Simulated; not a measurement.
# Li2GaOsC6N6: a trial structure relaxed

The task: take a trial cell of Li2GaOsC6N6 to zero force and stress.

Method: DFT PBE, scalar-relativistic, plane waves, PAW.

## Step 1: The system as given

It takes space group Fm-3m (No. 225, cubic). Conventional cell: a = 10.102 Å, b = 10.102 Å, c = 10.102 Å, α = 90.00°, β = 90.00°, γ = 90.00°. Li (site symmetry -43m) is surrounded by 12 N at 3.61 Å and 12 C at 3.63 Å. Ga (site symmetry m-3m) has 6 N at 1.98 Å in its first shell of neighbours. Os (site symmetry m-3m) is surrounded by 6 C at 1.90 Å. C (site symmetry 4mm) has 1 N at 1.17 Å and 1 Os at 1.90 Å in its first shell of neighbours. N (site symmetry 4mm) is surrounded by 1 C at 1.17 Å and 1 Ga at 1.98 Å.

Coordinates:

```cif
data_structure
_symmetry_space_group_name_H-M 'Fm-3m'
_symmetry_Int_Tables_number 225
_cell_length_a 10.1020
_cell_length_b 10.1020
_cell_length_c 10.1020
_cell_angle_alpha 90.000
_cell_angle_beta 90.000
_cell_angle_gamma 90.000
_cell_volume 1030.91
loop_
_atom_site_label
_atom_site_type_symbol
_atom_site_symmetry_multiplicity
_atom_site_Wyckoff_symbol
_atom_site_fract_x
_atom_site_fract_y
_atom_site_fract_z
_atom_site_occupancy
Li1 Li 8 c 0.25000 0.75000 0.75000 1
Ga1 Ga 4 b 0.50000 0.00000 0.00000 1
Os1 Os 4 a 0.00000 0.00000 0.00000 1
C1 C 24 e 0.18769 0.00000 0.00000 1
N1 N 24 e 0.30350 0.00000 0.00000 1
```

The cell is invented: cyanide-bridged rock-salt net of two metals, 2 guest cations a cell (Fm-3m, No. 225). Lengths come from tabulated atomic sizes and are only a guess.

## Step 2: Probe: one point on a coarse mesh

input.yaml reads:

```yaml
crystal:
  lattice:
    - [0.0, 5.051, 5.051]
    - [5.051, 0.0, 5.051]
    - [5.051, 5.051, 0.0]
  atoms:
    - { symbol: Li, position: [0.25, 0.25, 0.25] }
    - { symbol: Li, position: [0.75, 0.75, 0.75] }
    - { symbol: Ga, position: [0.5, 0.5, 0.5] }
    - { symbol: Os, position: [0.0, 0.0, 0.0], spin: 1.0 }
    - { symbol: C, position: [0.81231439, 0.18768561, 0.18768561] }
    - { symbol: C, position: [0.18768561, 0.81231439, 0.18768561] }
    - { symbol: C, position: [0.18768561, 0.18768561, 0.81231439] }
    - { symbol: C, position: [0.18768561, 0.81231439, 0.81231439] }
    - { symbol: C, position: [0.81231439, 0.18768561, 0.81231439] }
    - { symbol: C, position: [0.81231439, 0.81231439, 0.18768561] }
    - { symbol: "N", position: [0.69649574, 0.30350426, 0.30350426] }
    - { symbol: "N", position: [0.30350426, 0.69649574, 0.30350426] }
    - { symbol: "N", position: [0.30350426, 0.30350426, 0.69649574] }
    - { symbol: "N", position: [0.30350426, 0.69649574, 0.69649574] }
    - { symbol: "N", position: [0.69649574, 0.30350426, 0.69649574] }
    - { symbol: "N", position: [0.69649574, 0.69649574, 0.30350426] }
basis:
  ecutwfc: 420
kpoints:
  mp_grid: { grid: [4, 4, 4] }
hamiltonian:
  xc: pbe
scf:
  occupations: { method: gaussian, width: 0.1 }
  lower_state_search: "off"
output:
  forces: true
  stress: true
  eigenvalues: true
  populations: true
magnetization:
  spin_polarized: true
```

Command:

```console
$ dft run input.yaml --threads 1 --pin off --max-ram 2560MiB --backend cpu --events-out ev --progress --plain --runs-dir out
```

What it wrote, cut to the lines that bear on the results:

```text
Warning: RAYON_NUM_THREADS=1 ignored (pool sized by the plan → 1); use --threads N
[...]
Pseudopotentials: kind: paw
Pseudopotential: Li, paw, valence charge 3, recommended cutoff 420 eV (normal), Li.paw
Pseudopotential: Ga, paw, valence charge 13, recommended cutoff 420 eV (normal), Ga.paw
Pseudopotential: Os, paw, valence charge 16, recommended cutoff 420 eV (normal), Os.paw
Pseudopotential: C, paw, valence charge 4, recommended cutoff 420 eV (normal), C.paw
Pseudopotential: N, paw, valence charge 5, recommended cutoff 420 eV (normal), N.paw
Functional definition: PBE
[...]
Crystal: 16 atoms, lattice volume = 257.728 Å³
Basis set: ecut = 420 eV, 5029 PW (Γ), exchange–correlation on 96×96×96 points (8 copies of the dense FFT grid, shifted against one another)
[...]
WARN: the starting moments were not kept: the SCF closed with an absolute magnetisation of 1.3e-3 μB, where they sum to 1 μB in size (1 site). That is at most 0.1 of that sum. Measured as dr2_m measures the in/out step, that magnetisation stands 3.4e-8 eV from none, at or under the [...]
  atom   8  C     -2.85248921    -0.00000000    -0.00000000
[...]
--- Stress (GPa, compression-positive) ---
       11.701482      -0.000000       0.000000
       -0.000000      11.701482      -0.000000
       -0.000000       0.000000      11.701482
  P = ⅓ Tr σ = 11.7015 GPa (117.015 kbar)
--- Band table (eV; the first three rows and the last of 16) ---
[...]
--- Löwdin populations: 16 sites ---
  site symbol       q [e]    m [muB]
     0     Li      2.4815     0.0005
     1     Li      2.4815     0.0005
     2     Ga     12.2815     0.0000
     3     Os     15.1529    -0.0000
     4      C      4.0798     0.0000
     5      C      4.0798     0.0000
     6      C      4.0798     0.0000
     7      C      4.0798     0.0000
     8      C      4.0798     0.0000
     9      C      4.0798     0.0000
    10      N      5.2555     0.0000
    11      N      5.2555     0.0000
    12      N      5.2555     0.0000
    13      N      5.2555     0.0000
    14      N      5.2555     0.0000
    15      N      5.2555     0.0000
  spilling = 0.006638 (of n_electrons = 89.000000)
```

Wall time 19 s (1 thread of AMD EPYC 7R13 (Zen 3), shared host); peak memory 0.72 GiB.

Per atom:

```tsv
atom	Löwdin electrons
Li1	2.48
Li2	2.48
Ga3	12.28
Os4	15.15
C5	4.08
C6	4.08
C7	4.08
C8	4.08
C9	4.08
C10	4.08
N11	5.26
N12	5.26
N13	5.26
N14	5.26
N15	5.26
N16	5.26
```

The Löwdin counts miss 0.59 of the 89 electrons, which the atomic orbitals do not span, so they are no charges.

The probe gives pressure 11.7 GPa, largest force 2.85 eV/Å, gap on this mesh none (metal). A guess like this is first relaxed loosely on the coarse mesh.

[end of part 1 of 3]
